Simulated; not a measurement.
# Ga4AsN3: one candidate of a structure search, part 3 of 3

Aim: relax a trial structure of Ga4AsN3 and see where it ends.

DFT PBE, scalar-relativistic, plane waves, PAW. Earlier steps stand in the parts before.

### 4 Final relaxation

The end of the coarse run is made exact in the group found at a tolerance of 0.06 Å and reduced to its primitive cell.

The input, input.yaml:

```yaml
crystal:
  lattice:
    - [3.3494301495, 0.0, 0.0]
    - [0.0, 3.3494301495, 0.0]
    - [0.0, 0.0, 9.0899941517]
  atoms:
    - { symbol: Ga, position: [0.0, 0.0, 0.2138514094] }
    - { symbol: Ga, position: [0.5, 0.5, 0.5] }
    - { symbol: Ga, position: [0.0, 0.0, 0.7861485906] }
    - { symbol: Ga, position: [0.5, 0.5, 0.0] }
    - { symbol: As, position: [0.0, 0.0, 0.5] }
    - { symbol: "N", position: [0.0, 0.0, 0.0] }
    - { symbol: "N", position: [0.5, 0.5, 0.2189994879] }
    - { symbol: "N", position: [0.5, 0.5, 0.7810005121] }
basis:
  ecutwfc: 420
kpoints:
  mp_grid: { grid: [12, 12, 4] }
hamiltonian:
  xc: pbe
scf:
  occupations: { method: gaussian, width: 0.1 }
output:
  forces: true
  stress: true
  eigenvalues: true
relax:
  adjacent_minimum: "off"
  f_tol: 0.01
  max_steps: 80
  cell: { stress_tol: 0.05 }
```

Run with:

```bash
> dft run input.yaml --threads 1 --pin off --max-ram 2560MiB --backend cpu --events-out ev --progress --plain --runs-dir out
```

Standard output:

```text
Warning: RAYON_NUM_THREADS=1 ignored (pool sized by the plan → 1); use --threads N
Engine: dft, x86_64-unknown-linux-gnu
Pseudopotentials: kind: paw
Pseudopotential: Ga, paw, valence charge 13, recommended cutoff 420 eV (normal), Ga.paw
Pseudopotential: As, paw, valence charge 15, recommended cutoff 420 eV (normal), As.paw
Pseudopotential: N, paw, valence charge 5, recommended cutoff 420 eV (normal), N.paw
Functional definition: PBE
  parameter kappa = 0.804
  parameter beta = 0.06672455060314922
  exchange = pbe_x(kappa = kappa, mu = beta*pi^2/3)
  correlation = pbe_c(beta = beta)
Crystal: 8 atoms, lattice volume = 101.978 Å³
Basis set: ecut = 420 eV, 1999 PW (Γ), exchange–correlation on 48×48×128 points (8 copies of the dense FFT grid, shifted against one another)
Bands: 50, of which v1, the nominal top of the filled ones, is band 41 counted from 1 (40 counted from 0)
Symmetry: 16 space group operations
Space group: P4/mmm (ITA 123), of the structure as read, at distance tolerance 4.7e-5 Å
k-points: 84 of 576
Non-local potential: Ga, projectors of the file, l = 0: 2, l = 1: 2, l = 2: 3, l = 3: 1
Non-local potential: As, projectors of the file, l = 0: 2, l = 1: 2, l = 2: 3, l = 3: 1
Non-local potential: N, projectors of the file, l = 0: 2, l = 1: 2, l = 2: 1
PAW form: soft (Blöchl's): semilocal exchange-correlation on the pseudo side does not see the compensation charge
PAW one-centre angular grid: Ga, 590 points (default); XC on 64 Gauss nodes
PAW one-centre angular grid: As, 590 points (default); XC on 64 Gauss nodes
PAW one-centre angular grid: N, 110 points (default); XC on 64 Gauss nodes
Initial density: superposition of atomic densities (neutral atoms: chi_scale 0, normalization atom), corrected by the library's trained network
Initial wavefunctions: pseudopotential atomic-orbital guess
Functional: x = pbe(κ = 0.804, μ = 0.2195149727645171), c = pbe(β = 0.06672455060314922)
SCF iter   1: F=—  HF=-21137.379557 eV  |F-HF|=—  |Δ(HF+E_count)|=         —  Δρ=4.37e-3  dr2=3.28e-2  ethr=1.77e-3  ⟨swp⟩=6.2  Hψ=17218  notcnv=0  defer=38
preconditioner: auto → Kerker (q_TF=auto, 2.631 Å⁻¹)  [metal: Δε(μ)=0.019 eV  Ē_g=15.449 eV  σ=0.100 eV  W_gap=0.10  n_scr=26 (ndim 8)  ℏωp=31.2 eV  f_vac=0.000  D(μ)=2.02/eV (n_scr^D=8)]
SCF iter   2: F=—  HF=-21137.376166 eV  |F-HF|=—  |Δ(HF+E_count)|=   3.39e-3  Δρ=2.28e-3  dr2=1.01e-2  ethr=4.00e-5  ⟨swp⟩=1.0  Hψ=4872  notcnv=0  defer=44
SCF iter   3: F=—  HF=-21137.375224 eV  |F-HF|=—  |Δ(HF+E_count)|=   9.42e-4  Δρ=7.06e-4  dr2=8.66e-4  ethr=1.23e-5  ⟨swp⟩=2.0  Hψ=6918  notcnv=0  defer=44
SCF iter   4: F=—  HF=-21137.374728 eV  |F-HF|=—  |Δ(HF+E_count)|=   4.96e-4  Δρ=3.36e-4  dr2=2.02e-4  ethr=1.06e-6  ⟨swp⟩=2.0  Hψ=7079  notcnv=0  defer=44
SCF iter   5: F=—  HF=-21137.374720 eV  |F-HF|=—  |Δ(HF+E_count)|=   8.20e-6  Δρ=1.08e-4  dr2=2.03e-5  ethr=2.47e-7  ⟨swp⟩=2.0  Hψ=7363  notcnv=0  defer=44
SCF iter   6: F=—  HF=-21137.374757 eV  |F-HF|=—  |Δ(HF+E_count)|=   3.73e-5  Δρ=7.50e-5  dr2=4.37e-6  ethr=2.48e-8  ⟨swp⟩=2.2  Hψ=7354  notcnv=0  defer=44
SCF iter   7: F=—  HF=-21137.374757 eV  |F-HF|=—  |Δ(HF+E_count)|=   2.83e-7  Δρ=1.64e-5  dr2=2.92e-7  ethr=5.33e-9  ⟨swp⟩=2.0  Hψ=7244  notcnv=0  defer=44
SCF iter   8: F=—  HF=-21137.374757 eV  |F-HF|=—  |Δ(HF+E_count)|=   8.98e-8  Δρ=8.55e-6  dr2=6.49e-8  ethr=1.22e-10  ⟨swp⟩=10.2  Hψ=19109  notcnv=0
SCF iter   9: F=-21137.374757 eV  HF=-21137.374757 eV  |F-HF|=1.02e-8  |Δ(HF+E_count)|=   5.05e-8  Δρ=3.01e-6  dr2=1.52e-8  ethr=7.91e-11  ⟨swp⟩=4.2  Hψ=14656  notcnv=0
SCF 1 converged in 9 iterations: F = -21137.374757 eV  dr2 = 1.52e-8
relax step   1: F+E_penalty+E_count = -21137.37475700 eV  Δ(F+E_penalty+E_count) = +0.000e0 eV  max|allowed force component| = 2.163e-2 eV/Å  Δτ_max = 0.0000 Å  P = -0.350 GPa  Ω = 101.978 Å³  (9 SCF iters, dr2 threshold 1.00e-7 eV, accepted)
Crystal: 8 atoms, lattice volume = 101.711 Å³
Initial density: handed on by an earlier stage of this run
Initial wavefunctions: those handed on with the density
iter 1 solved again at ethr=2.69e-7 eV; its pass at ethr=3.10e-3 eV (dr2=2.21e-4 eV) is discarded
SCF iter   1: F=—  HF=-21137.375769 eV  |F-HF|=—  |Δ(HF+E_count)|=         —  Δρ=4.83e-4  dr2=2.23e-4  ethr=2.69e-7  ⟨swp⟩=2.1  Hψ=17219  notcnv=0
preconditioner: auto → Kerker (q_TF=auto, 2.632 Å⁻¹)  [metal: Δε(μ)=0.011 eV  Ē_g=15.459 eV  σ=0.100 eV  W_gap=0.06  n_scr=26 (ndim 8)  ℏωp=31.2 eV  f_vac=0.000  D(μ)=2.42/eV (n_scr^D=16)]
SCF iter   2: F=—  HF=-21137.375807 eV  |F-HF|=—  |Δ(HF+E_count)|=   3.77e-5  Δρ=2.57e-4  dr2=1.08e-4  ethr=2.69e-7  ⟨swp⟩=1.0  Hψ=4200  notcnv=0
SCF iter   3: F=—  HF=-21137.375795 eV  |F-HF|=—  |Δ(HF+E_count)|=   1.25e-5  Δρ=5.03e-5  dr2=1.99e-5  ethr=1.31e-7  ⟨swp⟩=2.6  Hψ=7040  notcnv=0
SCF iter   4: F=—  HF=-21137.375793 eV  |F-HF|=—  |Δ(HF+E_count)|=   1.25e-6  Δρ=3.35e-5  dr2=2.85e-6  ethr=2.43e-8  ⟨swp⟩=2.0  Hψ=5242  notcnv=0
iter 5 did not close the SCF: its close was put off for the readings that it lacked (scf_convergence_deferred on its scf_iter line)
SCF iter   5: F=-21137.375792 eV  HF=-21137.375792 eV  |F-HF|=3.57e-7  |Δ(HF+E_count)|=   1.33e-6  Δρ=1.20e-5  dr2=4.83e-7  ethr=3.48e-9  ⟨swp⟩=2.0  Hψ=7466  notcnv=0
SCF iter   6: F=-21137.375792 eV  HF=-21137.375792 eV  |F-HF|=1.08e-7  |Δ(HF+E_count)|=   1.87e-8  Δρ=6.83e-6  dr2=9.58e-8  ethr=5.89e-10  ⟨swp⟩=2.7  Hψ=16402  notcnv=0
SCF 2 converged in 6 iterations: F = -21137.375792 eV  dr2 = 9.58e-8
relax step   2: F+E_penalty+E_count = -21137.37579193 eV  Δ(F+E_penalty+E_count) = -1.035e-3 eV  max|allowed force component| = 7.744e-3 eV/Å  Δτ_max = 0.0027 Å  P = -0.051 GPa  Ω = 101.711 Å³  energy of the carried Pulay correction = +5.417e-4 eV  (6 SCF iters, dr2 threshold 8.00e-7 eV, accepted)
Crystal: 8 atoms, lattice volume = 101.654 Å³
iter 1 solved again at ethr=2.14e-8 eV; its pass at ethr=3.10e-3 eV (dr2=1.76e-5 eV) is discarded
SCF iter   1: F=—  HF=-21137.375939 eV  |F-HF|=—  |Δ(HF+E_count)|=         —  Δρ=1.66e-4  dr2=1.92e-5  ethr=2.14e-8  ⟨swp⟩=2.0  Hψ=16878  notcnv=0
preconditioner: auto → Kerker (q_TF=auto, 2.632 Å⁻¹)  [metal: Δε(μ)=0.010 eV  Ē_g=15.462 eV  σ=0.100 eV  W_gap=0.06  n_scr=26 (ndim 8)  ℏωp=31.3 eV  f_vac=0.000  D(μ)=2.41/eV (n_scr^D=16)]
SCF iter   2: F=—  HF=-21137.376000 eV  |F-HF|=—  |Δ(HF+E_count)|=   6.10e-5  Δρ=8.72e-5  dr2=7.13e-6  ethr=2.14e-8  ⟨swp⟩=1.0  Hψ=4200  notcnv=0
SCF iter   3: F=—  HF=-21137.375999 eV  |F-HF|=—  |Δ(HF+E_count)|=   1.35e-6  Δρ=1.45e-5  dr2=1.22e-6  ethr=8.70e-9  ⟨swp⟩=2.0  Hψ=6539  notcnv=0
SCF iter   4: F=—  HF=-21137.375999 eV  |F-HF|=—  |Δ(HF+E_count)|=   7.44e-8  Δρ=8.45e-6  dr2=2.27e-7  ethr=1.49e-9  ⟨swp⟩=2.1  Hψ=7451  notcnv=0
iter 5 did not close the SCF: its close was put off for the readings that it lacked (scf_convergence_deferred on its scf_iter line)
SCF iter   5: F=-21137.375998 eV  HF=-21137.375999 eV  |F-HF|=5.70e-8  |Δ(HF+E_count)|=   1.03e-7  Δρ=3.59e-6  dr2=6.50e-8  ethr=2.76e-10  ⟨swp⟩=2.0  Hψ=7206  notcnv=0
SCF iter   6: F=-21137.375999 eV  HF=-21137.375999 eV  |F-HF|=1.09e-8  |Δ(HF+E_count)|=   3.95e-9  Δρ=1.99e-6  dr2=1.03e-8  ethr=7.93e-11  ⟨swp⟩=2.6  Hψ=16153  notcnv=0
SCF 3 converged in 6 iterations: F = -21137.375999 eV  dr2 = 1.03e-8
relax step   3: F+E_penalty+E_count = -21137.37599854 eV  Δ(F+E_penalty+E_count) = -2.066e-4 eV  max|allowed force component| = 9.278e-3 eV/Å  Δτ_max = 0.0009 Å  P = +0.022 GPa  Ω = 101.654 Å³  energy of the carried Pulay correction = +6.588e-4 eV  (6 SCF iters, dr2 threshold 1.59e-7 eV, accepted)
iter 1 solved again at ethr=5.25e-7 eV; its pass at ethr=3.10e-3 eV (dr2=4.31e-4 eV) is discarded
SCF iter   1: F=—  HF=-21137.375915 eV  |F-HF|=—  |Δ(HF+E_count)|=         —  Δρ=5.31e-4  dr2=4.46e-4  ethr=5.25e-7  ⟨swp⟩=1.5  Hψ=13526  notcnv=0
preconditioner: auto → Kerker (q_TF=auto, 2.632 Å⁻¹)  [metal: Δε(μ)=0.015 eV  Ē_g=15.465 eV  σ=0.100 eV  W_gap=0.08  n_scr=26 (ndim 8)  ℏωp=31.3 eV  f_vac=0.000  D(μ)=2.37/eV (n_scr^D=16)]
SCF iter   2: F=—  HF=-21137.375880 eV  |F-HF|=—  |Δ(HF+E_count)|=   3.53e-5  Δρ=2.60e-4  dr2=1.42e-4  ethr=5.25e-7  ⟨swp⟩=1.0  Hψ=4200  notcnv=0
SCF iter   3: F=—  HF=-21137.375868 eV  |F-HF|=—  |Δ(HF+E_count)|=   1.21e-5  Δρ=3.91e-5  dr2=9.85e-6  ethr=1.73e-7  ⟨swp⟩=1.9  Hψ=4424  notcnv=0
SCF iter   4: F=—  HF=-21137.375931 eV  |F-HF|=—  |Δ(HF+E_count)|=   6.33e-5  Δρ=2.51e-5  dr2=1.73e-6  ethr=1.20e-8  ⟨swp⟩=2.6  Hψ=7487  notcnv=0
SCF iter   5: F=—  HF=-21137.375931 eV  |F-HF|=—  |Δ(HF+E_count)|=   6.25e-7  Δρ=1.12e-5  dr2=4.91e-7  ethr=2.11e-9  ⟨swp⟩=2.3  Hψ=6864  notcnv=0
SCF iter   6: F=—  HF=-21137.375930 eV  |F-HF|=—  |Δ(HF+E_count)|=   3.40e-8  Δρ=4.18e-6  dr2=6.43e-8  ethr=5.99e-10  ⟨swp⟩=2.0  Hψ=5603  notcnv=0
SCF iter   7: F=-21137.375930 eV  HF=-21137.375930 eV  |F-HF|=7.98e-9  |Δ(HF+E_count)|=   1.28e-8  Δρ=2.60e-6  dr2=1.24e-8  ethr=2.46e-11  ⟨swp⟩=4.6  Hψ=15199  notcnv=0
SCF 4 converged in 7 iterations: F = -21137.375930 eV  dr2 = 1.24e-8
relax step   4: F+E_penalty+E_count = -21137.37593048 eV  Δ(F+E_penalty+E_count) = +6.806e-5 eV  max|allowed force component| = 4.406e-2 eV/Å  Δτ_max = 0.0026 Å  P = +0.093 GPa  Ω = 101.654 Å³  energy of the carried Pulay correction = +6.590e-4 eV  (7 SCF iters, dr2 threshold 2.01e-8 eV, rejected (line search))
Crystal: 8 atoms, lattice volume = 101.678 Å³
iter 1 solved again at ethr=3.35e-7 eV; its pass at ethr=3.10e-3 eV (dr2=2.75e-4 eV) is discarded
SCF iter   1: F=—  HF=-21137.375961 eV  |F-HF|=—  |Δ(HF+E_count)|=         —  Δρ=4.43e-4  dr2=2.81e-4  ethr=3.35e-7  ⟨swp⟩=1.2  Hψ=13325  notcnv=0
preconditioner: auto → Kerker (q_TF=auto, 2.632 Å⁻¹)  [metal: Δε(μ)=0.006 eV  Ē_g=15.461 eV  σ=0.100 eV  W_gap=0.04  n_scr=26 (ndim 8)  ℏωp=31.2 eV  f_vac=0.000  D(μ)=2.45/eV (n_scr^D=18)]
SCF iter   2: F=—  HF=-21137.375938 eV  |F-HF|=—  |Δ(HF+E_count)|=   2.32e-5  Δρ=2.16e-4  dr2=8.65e-5  ethr=3.35e-7  ⟨swp⟩=1.0  Hψ=4200  notcnv=0
SCF iter   3: F=—  HF=-21137.375996 eV  |F-HF|=—  |Δ(HF+E_count)|=   5.76e-5  Δρ=3.08e-5  dr2=4.97e-6  ethr=1.05e-7  ⟨swp⟩=2.2  Hψ=5217  notcnv=0
SCF iter   4: F=—  HF=-21137.375989 eV  |F-HF|=—  |Δ(HF+E_count)|=   6.64e-6  Δρ=1.94e-5  dr2=9.98e-7  ethr=6.06e-9  ⟨swp⟩=2.6  Hψ=8041  notcnv=0
SCF iter   5: F=—  HF=-21137.375989 eV  |F-HF|=—  |Δ(HF+E_count)|=   3.59e-7  Δρ=8.57e-6  dr2=2.94e-7  ethr=1.22e-9  ⟨swp⟩=2.0  Hψ=6140  notcnv=0
SCF iter   6: F=—  HF=-21137.375989 eV  |F-HF|=—  |Δ(HF+E_count)|=   1.89e-8  Δρ=3.27e-6  dr2=2.66e-8  ethr=3.59e-10  ⟨swp⟩=2.5  Hψ=7413  notcnv=0
SCF iter   7: F=—  HF=-21137.375989 eV  |F-HF|=—  |Δ(HF+E_count)|=   5.26e-9  Δρ=1.84e-6  dr2=7.04e-9  ethr=3.25e-11  ⟨swp⟩=2.0  Hψ=7567  notcnv=0
SCF iter   8: F=—  HF=-21137.375989 eV  |F-HF|=—  |Δ(HF+E_count)|=   1.50e-9  Δρ=8.11e-7  dr2=1.27e-9  ethr=8.58e-12  ⟨swp⟩=2.0  Hψ=7470  notcnv=0
SCF iter   9: F=—  HF=-21137.375989 eV  |F-HF|=—  |Δ(HF+E_count)|=  1.56e-10  Δρ=3.40e-7  dr2=2.07e-10  ethr=1.55e-12  ⟨swp⟩=2.0  Hψ=7182  notcnv=0
SCF iter  10: F=-21137.375989 eV  HF=-21137.375989 eV  |F-HF|=3.27e-11  |Δ(HF+E_count)|=  1.09e-11  Δρ=1.83e-7  dr2=5.59e-11  ethr=1.00e-12  ⟨swp⟩=4.4  Hψ=15077  notcnv=0
SCF 5 converged in 10 iterations: F = -21137.375989 eV  dr2 = 5.59e-11
relax step   5: F+E_penalty+E_count = -21137.37598851 eV  Δ(F+E_penalty+E_count) = +1.004e-5 eV  max|allowed force component| = 1.448e-3 eV/Å  Δτ_max = 0.0004 Å  P = +0.016 GPa  Ω = 101.678 Å³  energy of the carried Pulay correction = +6.104e-4 eV  (10 SCF iters, accepted)
Initial wavefunctions: pseudopotential atomic-orbital guess (no wavefunctions were taken with the density)
iter 1 solved again at ethr=5.84e-8 eV; its pass at ethr=3.10e-3 eV (dr2=4.79e-5 eV) is discarded
SCF iter   1: F=—  HF=-21137.375296 eV  |F-HF|=—  |Δ(HF+E_count)|=         —  Δρ=1.70e-5  dr2=5.63e-8  ethr=5.84e-8  ⟨swp⟩=2.8  Hψ=26426  notcnv=0
preconditioner: auto → Kerker (q_TF=auto, 2.632 Å⁻¹)  [metal: Δε(μ)=0.009 eV  Ē_g=15.462 eV  σ=0.100 eV  W_gap=0.05  n_scr=26 (ndim 8)  ℏωp=31.2 eV  f_vac=0.000  D(μ)=2.42/eV (n_scr^D=16)]
SCF iter   2: F=—  HF=-21137.375360 eV  |F-HF|=—  |Δ(HF+E_count)|=   6.37e-5  Δρ=9.91e-6  dr2=1.84e-8  ethr=6.87e-11  ⟨swp⟩=2.2  Hψ=7692  notcnv=0
SCF iter   3: F=—  HF=-21137.375360 eV  |F-HF|=—  |Δ(HF+E_count)|=   3.56e-8  Δρ=2.68e-6  dr2=1.22e-9  ethr=2.25e-11  ⟨swp⟩=2.0  Hψ=7649  notcnv=0
SCF iter   4: F=—  HF=-21137.375360 eV  |F-HF|=—  |Δ(HF+E_count)|=   1.96e-9  Δρ=5.62e-7  dr2=2.55e-10  ethr=1.48e-12  ⟨swp⟩=2.0  Hψ=7653  notcnv=0
iter 5 did not close the SCF: its close was put off for the readings that it lacked (scf_convergence_deferred on its scf_iter line)
SCF iter   5: F=-21137.375360 eV  HF=-21137.375360 eV  |F-HF|=1.46e-11  |Δ(HF+E_count)|=  2.55e-11  Δρ=1.46e-7  dr2=2.37e-11  ethr=1.00e-12  ⟨swp⟩=3.0  Hψ=7985  notcnv=0
SCF iter   6: F=-21137.375360 eV  HF=-21137.375360 eV  |F-HF|=7.28e-12  |Δ(HF+E_count)|=  7.28e-12  Δρ=7.12e-8  dr2=1.05e-11  ethr=1.00e-12  ⟨swp⟩=3.6  Hψ=15813  notcnv=0
SCF 6 converged in 6 iterations: F = -21137.375360 eV  dr2 = 1.05e-11
relax step   6: F+E_penalty+E_count = -21137.37536014 eV  Δ(F+E_penalty+E_count) = +6.284e-4 eV  max|allowed force component| = 1.525e-3 eV/Å  Δτ_max = 0.0000 Å  P = +0.008 GPa  Ω = 101.678 Å³  stress off target by 2.82e-2 GPa  SCF on the basis re-selected at this cell (its energy is not comparable with the rows above)  (6 SCF iters)
basis re-selected at this cell: Δ(F+E_penalty+E_count) = +6.284e-4 eV, ΔP = -0.008 GPa vs the last step (what re-selecting the basis moved, of the pressure what is left beyond the Pulay correction that the steps carried, after the strain that the cell walked since its last selection, with what the two solves' SCF thresholds leave and, on support functions, any second-order correction that the steps lacked; it is no measure of the basis error at this ecutwfc). This SCF's stress stands 2.82e-2 GPa from its target on what of the cell is left free (relax.cell.stress_tol is 5.00e-2 GPa) and its largest allowed force component is 1.52e-3 eV/Å (relax.f_tol is 1.00e-2 eV/Å): within both
SCF converged after 6 iterations
Free energy (F): -21137.375360 eV
Harris-Foulkes:  -21137.375360 eV  (|F-HF|=7.28e-12)
Internal energy: -21137.363248 eV  (E = F + TS)
E sigma→0 (E₀):  -21137.369304 eV
Entropy (-TS):   -0.012112 eV (-1.514 meV/atom)
Fermi energy:    10.917679 eV
--- Per-component energies (eV) ---
  E_band       = -215.974552
  E_kinetic    = 949.306764
  E_local      = -8877.145485  (includes V_loc(G=0)·N_el)
  E_nonlocal   = 1178.454769
  E_hartree    = 4281.539932
  E_xc         = -532.095402
  E_vxc        = -536.247180  (∫ρ·V_xc dr)
  E_paw        = -10185.268914  (= ΣΔE_a)
  E_vpaw       = -1493.423182  (= ΣTr[D̂ρ^β])
  E_aug_tail   = -0.000203  (compensation charges beyond the density's cutoff)
  E_ewald      = -7952.154710
  E_smearing   = -0.012112  (= −TS)
  E_closure    = -0.000000  (closes the sum)
  Σ components = -21137.375360   (vs F -21137.375360, Δ=0.00e0)
--- Forces (eV/Å), atoms counted from 1 ---
  atom   1  Ga     0.00000000     0.00000000    -0.00152472
  atom   2  Ga     0.00000000     0.00000000     0.00000000
  atom   3  Ga     0.00000000     0.00000000     0.00152472
  atom   4  Ga     0.00000000     0.00000000     0.00000000
  atom   5  As    -0.00000000    -0.00000000     0.00000000
  atom   6  N     -0.00000000    -0.00000000     0.00000000
  atom   7  N     -0.00000000     0.00000000     0.00013774
  atom   8  N     -0.00000000     0.00000000    -0.00013774
  max |Σ_I F_I| component: 8.67e-19 eV/Å
--- Stress (GPa, compression-positive) ---
        0.025967       0.000000       0.000000
        0.000000       0.025967       0.000000
        0.000000       0.000000      -0.028243
  P = ⅓ Tr σ = 0.0079 GPa (0.079 kbar)
--- Band table (eV; the first three rows and the last of 84) ---
  k-point 0: bands = ["-24.5202", "-24.5031", "-24.4505", "-24.4418", "-24.4418", "-4.8749", "-4.4993", "-4.2161", "-4.1954", "-4.1564", "-4.0407", "-4.0407", "-3.7271", "-3.3946", "-3.3798", "-3.3073", "-3.3073", "-3.3043", "-3.3043", "-3.2973", "-3.2861", "-3.1341", "-3.0586", "-3.0412", "-2.9478", "-2.9478", "-2.8196", "-2.6680", "-0.0464", "4.9558", "6.0089", "7.0277", "8.0924", "8.0924", "9.3729", "9.3729", "9.4570", "9.5450", "9.5450", "10.2286", "10.8163", "10.8163", "12.2088", "13.7769", "14.3657", "15.8165", "18.2230", "18.3734", "18.6749", "19.3992"]
  k-point 1: bands = ["-24.5202", "-24.5031", "-24.4505", "-24.4418", "-24.4418", "-4.8327", "-4.5216", "-4.2061", "-4.1953", "-4.1564", "-4.0407", "-4.0407", "-3.7344", "-3.3947", "-3.3797", "-3.3070", "-3.3070", "-3.3045", "-3.3045", "-3.2973", "-3.2861", "-3.2587", "-3.1341", "-3.0506", "-3.0412", "-2.9479", "-2.9479", "-2.0826", "-0.2827", "5.0015", "5.8964", "7.4472", "8.1450", "8.1450", "9.0391", "9.0391", "9.2395", "9.9162", "9.9162", "10.1180", "10.7288", "10.7288", "12.4428", "12.9369", "14.8707", "15.8270", "18.0513", "18.2633", "19.5637", "19.8165"]
  k-point 2: bands = ["-24.5202", "-24.5031", "-24.4505", "-24.4418", "-24.4418", "-4.7773", "-4.5578", "-4.1953", "-4.1881", "-4.1564", "-4.0407", "-4.0407", "-3.7578", "-3.4364", "-3.3948", "-3.3796", "-3.3065", "-3.3065", "-3.3049", "-3.3049", "-3.2974", "-3.2860", "-3.1341", "-3.0542", "-3.0412", "-2.9480", "-2.9480", "-1.6461", "-0.6087", "5.0466", "5.8119", "8.2141", "8.2141", "8.2860", "8.4013", "8.8448", "8.8448", "10.1880", "10.1880", "10.4647", "10.5843", "10.5843", "11.5578", "13.8109", "14.3283", "15.8377", "17.9241", "18.8108", "20.1406", "20.1406"]
  k-point 83: bands = ["-24.5280", "-24.4830", "-24.4448", "-24.4448", "-24.4426", "-4.6382", "-4.4058", "-4.1418", "-4.1062", "-4.0802", "-4.0802", "-4.0121", "-3.7713", "-3.4534", "-3.3595", "-3.3595", "-3.3447", "-3.3447", "-3.2417", "-3.2415", "-3.1665", "-3.1214", "-3.0035", "-2.9710", "-2.9710", "-1.0748", "-0.9822", "-0.6392", "1.3685", "4.7799", "4.7799", "5.3620", "5.3620", "5.9385", "6.1746", "6.9619", "7.1989", "7.5133", "7.5133", "8.8661", "8.8661", "10.1292", "12.1007", "13.5128", "13.5979", "16.4817", "16.4817", "18.1016", "19.3677", "19.3677"]
--- Relaxed structure (5 steps of the walk, 4 accepted, 1 SCFs on fresh bases) ---
  F+E_penalty+E_count = -21137.37536014 eV   max|allowed force component| = 1.525e-3 eV/Å   (the final SCF, on the basis selected at the relaxed cell)
  cell:  # Å, volume = 101.6776 Å³
    - [3.349493503399506, 1.7259158049767856e-35, 0.0]
    - [1.7259158049767856e-35, 3.349493503399506, 0.0]
    - [0.0, 0.0, 9.062897975648136]
  atoms:
    - { symbol: Ga, position: [-2.921688177929726e-36, 3.1936771674667274e-37, 0.21420319179757086] }
    - { symbol: Ga, position: [0.5, 0.5, 0.5] }
    - { symbol: Ga, position: [-2.921688177929726e-36, 3.7552028232850534e-37, 0.7857968082024291] }
    - { symbol: Ga, position: [0.5, 0.5, 5.590980146643259e-22] }
    - { symbol: As, position: [1.1228758348692082e-35, -6.352258981444809e-37, 0.5] }
    - { symbol: N, position: [-2.263650300017626e-37, -7.370024232615524e-38, 5.590980146643259e-22] }
    - { symbol: N, position: [0.5, 0.5, 0.21930976573722513] }
    - { symbol: N, position: [0.5, 0.5, 0.7806902342627748] }
```

Run time: 5 min. Hardware: 1 thread of Intel Xeon at 2.50GHz (Skylake/Cascade Lake), shared host; peak memory 0.63 GiB.

The steps of the relaxation:

```
step  E - E(step 1) (eV/cell)  largest force component (eV/Å)  pressure (GPa)  volume (Å³)
   1                   0.0000                          0.0216           -0.35       101.98
   2                  -0.0010                          0.0077           -0.05       101.71
   3                  -0.0012                          0.0093            0.02       101.65
   4                  -0.0012                          0.0441            0.09       101.65
   5                  -0.0012                          0.0014            0.02       101.68
   6                  -0.0006                          0.0015            0.01       101.68
```

Step 1 is the start. Step 6 repeats the geometry before it on a plane-wave basis chosen anew for that cell, so its energy need not be comparable with the rows above. Step 4 was tried and not accepted.

|  | before | after | change |
| --- | --- | --- | --- |
| a (Å) | 3.349 | 3.349 | 0.0 % |
| b (Å) | 3.349 | 3.349 | 0.0 % |
| c (Å) | 9.090 | 9.063 | -0.3 % |
| volume (Å³/atom) | 12.75 | 12.71 | -0.3 % |
| shortest distance (Å) | 1.944 | 1.941 | -0.1 % |
| space group (0.01 Å) | P4/mmm | P4/mmm | same |

Forces and stress were held to the start's 16 operations: a distortion of lower symmetry was not tested.

### 5 Summary of results

This closing draws on all 3 parts. Changes of volume or cell count from the first structure of part 1.

| quantity | value |
| --- | --- |
| symmetry at the end (tolerance 0.05 Å) | space group P4/mmm (No. 123) |
| conventional cell | a = 3.349 Å, b = 3.349 Å, c = 9.063 Å, α = 90.00°, β = 90.00°, γ = 90.00° |
| volume | 12.71 Å³/atom |
| energy over the elements (uncorrected; H, N, O, F and Cl as molecules) | +0.36 eV/atom |
| gap on the mesh | none (metal) |

The space group P4/mmm (No. 123) is kept, and the volume per atom shrinks by 21.1 % from the first guess. With a positive formation energy it can't be a ground state. No finished test with a distortion of lower symmetry is shown, so the end may be a saddle point.
